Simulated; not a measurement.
# Hydrogen-ended nanocrystal of SiC, Si19C19H42

Wanted: relaxed bonds and frontier levels (PBEsol).

All numbers are computed with an electronic-structure code (PAW, plane waves).

2 further runs of the same task are left out: 2 that didn't finish.

## 1. The system as built

80 atoms (19 Si, 19 C, 42 H); a = 20.400 Å, b = 20.400 Å, c = 20.400 Å, α = 90.00°, β = 90.00°, γ = 90.00°. All atoms were shaken off their sites by about 0.02 Å along each axis.

The runs, in order: (2) PBEsol relaxation at the Γ point alone, on 1 × data-centre GPU with 2 threads.

## 2. Relaxing the atoms with PBEsol

in.yaml reads:

```yaml
crystal:
  lattice:
    - [20.400000, 0.000000, 0.000000]
    - [0.000000, 20.400000, 0.000000]
    - [0.000000, 0.000000, 20.400000]
  atoms:
    - { symbol: Si, position: [0.472962, 0.473287, 0.473901] }
    - { symbol: Si, position: [0.474067, 0.471880, 0.685952] }
    - { symbol: Si, position: [0.473165, 0.686940, 0.473712] }
    - { symbol: Si, position: [0.687984, 0.475296, 0.471683] }
    - { symbol: Si, position: [0.367328, 0.366317, 0.472624] }
    - { symbol: Si, position: [0.366254, 0.579398, 0.471216] }
    - { symbol: Si, position: [0.581140, 0.367962, 0.472827] }
    - { symbol: Si, position: [0.579236, 0.580418, 0.475077] }
    - { symbol: Si, position: [0.579395, 0.582123, 0.685902] }
    - { symbol: Si, position: [0.366336, 0.473385, 0.365938] }
    - { symbol: Si, position: [0.366339, 0.473492, 0.579963] }
    - { symbol: Si, position: [0.580687, 0.472537, 0.366191] }
    - { symbol: Si, position: [0.581534, 0.470995, 0.581142] }
    - { symbol: Si, position: [0.578426, 0.685935, 0.580412] }
    - { symbol: Si, position: [0.471431, 0.365691, 0.367901] }
    - { symbol: Si, position: [0.472435, 0.366245, 0.580875] }
    - { symbol: Si, position: [0.474743, 0.579486, 0.366946] }
    - { symbol: Si, position: [0.473017, 0.579941, 0.580119] }
    - { symbol: Si, position: [0.686917, 0.581184, 0.580515] }
    - { symbol: C, position: [0.314021, 0.525768, 0.526157] }
    - { symbol: C, position: [0.525901, 0.313843, 0.528180] }
    - { symbol: C, position: [0.527741, 0.525161, 0.312394] }
    - { symbol: C, position: [0.526592, 0.526329, 0.528196] }
    - { symbol: C, position: [0.420667, 0.420601, 0.314378] }
    - { symbol: C, position: [0.420599, 0.418779, 0.528022] }
    - { symbol: C, position: [0.420950, 0.633350, 0.525910] }
    - { symbol: C, position: [0.633428, 0.419818, 0.526643] }
    - { symbol: C, position: [0.632427, 0.632935, 0.525109] }
    - { symbol: C, position: [0.421541, 0.313111, 0.419814] }
    - { symbol: C, position: [0.423255, 0.526370, 0.421928] }
    - { symbol: C, position: [0.420134, 0.527549, 0.635151] }
    - { symbol: C, position: [0.634692, 0.527381, 0.420233] }
    - { symbol: C, position: [0.635625, 0.527931, 0.632953] }
    - { symbol: C, position: [0.311462, 0.420864, 0.420892] }
    - { symbol: C, position: [0.526348, 0.419723, 0.420933] }
    - { symbol: C, position: [0.526892, 0.421159, 0.633125] }
    - { symbol: C, position: [0.527519, 0.634322, 0.420086] }
    - { symbol: C, position: [0.525867, 0.632879, 0.633532] }
    - { symbol: H, position: [0.514799, 0.515644, 0.729464] }
    - { symbol: H, position: [0.431623, 0.430499, 0.728004] }
    - { symbol: H, position: [0.515089, 0.729084, 0.515339] }
    - { symbol: H, position: [0.429999, 0.728880, 0.430612] }
    - { symbol: H, position: [0.728163, 0.515251, 0.516224] }
    - { symbol: H, position: [0.729794, 0.430395, 0.430646] }
    - { symbol: H, position: [0.280660, 0.495440, 0.496257] }
    - { symbol: H, position: [0.281467, 0.557852, 0.558963] }
    - { symbol: H, position: [0.495283, 0.279749, 0.493790] }
    - { symbol: H, position: [0.558491, 0.281358, 0.558158] }
    - { symbol: H, position: [0.494405, 0.494299, 0.281738] }
    - { symbol: H, position: [0.559118, 0.559985, 0.280347] }
    - { symbol: H, position: [0.324098, 0.324208, 0.515187] }
    - { symbol: H, position: [0.323267, 0.620680, 0.429502] }
    - { symbol: H, position: [0.623677, 0.325814, 0.432252] }
    - { symbol: H, position: [0.539253, 0.538640, 0.729012] }
    - { symbol: H, position: [0.622866, 0.621810, 0.728241] }
    - { symbol: H, position: [0.387301, 0.385744, 0.281029] }
    - { symbol: H, position: [0.452993, 0.452230, 0.279245] }
    - { symbol: H, position: [0.389178, 0.666125, 0.559010] }
    - { symbol: H, position: [0.666552, 0.388747, 0.560776] }
    - { symbol: H, position: [0.667586, 0.666517, 0.493836] }
    - { symbol: H, position: [0.325808, 0.515160, 0.326563] }
    - { symbol: H, position: [0.324767, 0.430988, 0.621436] }
    - { symbol: H, position: [0.620825, 0.432254, 0.324230] }
    - { symbol: H, position: [0.538670, 0.728590, 0.537757] }
    - { symbol: H, position: [0.620869, 0.728438, 0.622301] }
    - { symbol: H, position: [0.387894, 0.280542, 0.388409] }
    - { symbol: H, position: [0.450713, 0.280320, 0.451251] }
    - { symbol: H, position: [0.386355, 0.559137, 0.666521] }
    - { symbol: H, position: [0.664783, 0.559540, 0.387022] }
    - { symbol: H, position: [0.665275, 0.494141, 0.664917] }
    - { symbol: H, position: [0.514073, 0.325550, 0.324700] }
    - { symbol: H, position: [0.430266, 0.325389, 0.623335] }
    - { symbol: H, position: [0.431667, 0.620589, 0.324751] }
    - { symbol: H, position: [0.729373, 0.536620, 0.538590] }
    - { symbol: H, position: [0.729543, 0.622542, 0.621479] }
    - { symbol: H, position: [0.282075, 0.388245, 0.388053] }
    - { symbol: H, position: [0.279947, 0.454456, 0.452205] }
    - { symbol: H, position: [0.557918, 0.388309, 0.667152] }
    - { symbol: H, position: [0.557407, 0.666303, 0.387301] }
    - { symbol: H, position: [0.493587, 0.665259, 0.667198] }
kpoints:
  mp_grid: { grid: [1, 1, 1] }
hamiltonian:
  xc: pbesol
scf:
  occupations: { method: fermi_dirac, width: 0.01 }
relax:
  f_tol: 0.03
  max_steps: 80
  escape_saddle: false
  adjacent_minimum: "off"
output:
  forces: true
  eigenvalues: true
  populations: true
```

On the command line:

```
> dft run in.yaml --threads 2 --pin off --max-ram 19000MiB --runs-dir r --events-out ev --progress --plain --backend cuda --devices 0, --max-vram 18GiB
```

What does the calculation give? Wanted: for each run, top filled to lowest empty.

**Answer**, as computed:

| level | time | top filled to lowest empty (eV) |
| --- | --- | --- |
| PBEsol, relaxation | 33 s (GPU) | 4.31 |

| quantity | value |
| --- | --- |
| relaxation | 9 recorded steps, 13.82 eV gained |
| largest shift | 1.01 Å (H43) |
| mean bonds | C–H 1.104, C–Si 1.889, H–Si 1.501 Å |

**In words.** Relaxation gains 13.82 eV, with shifts up to 1.01 Å (H43).
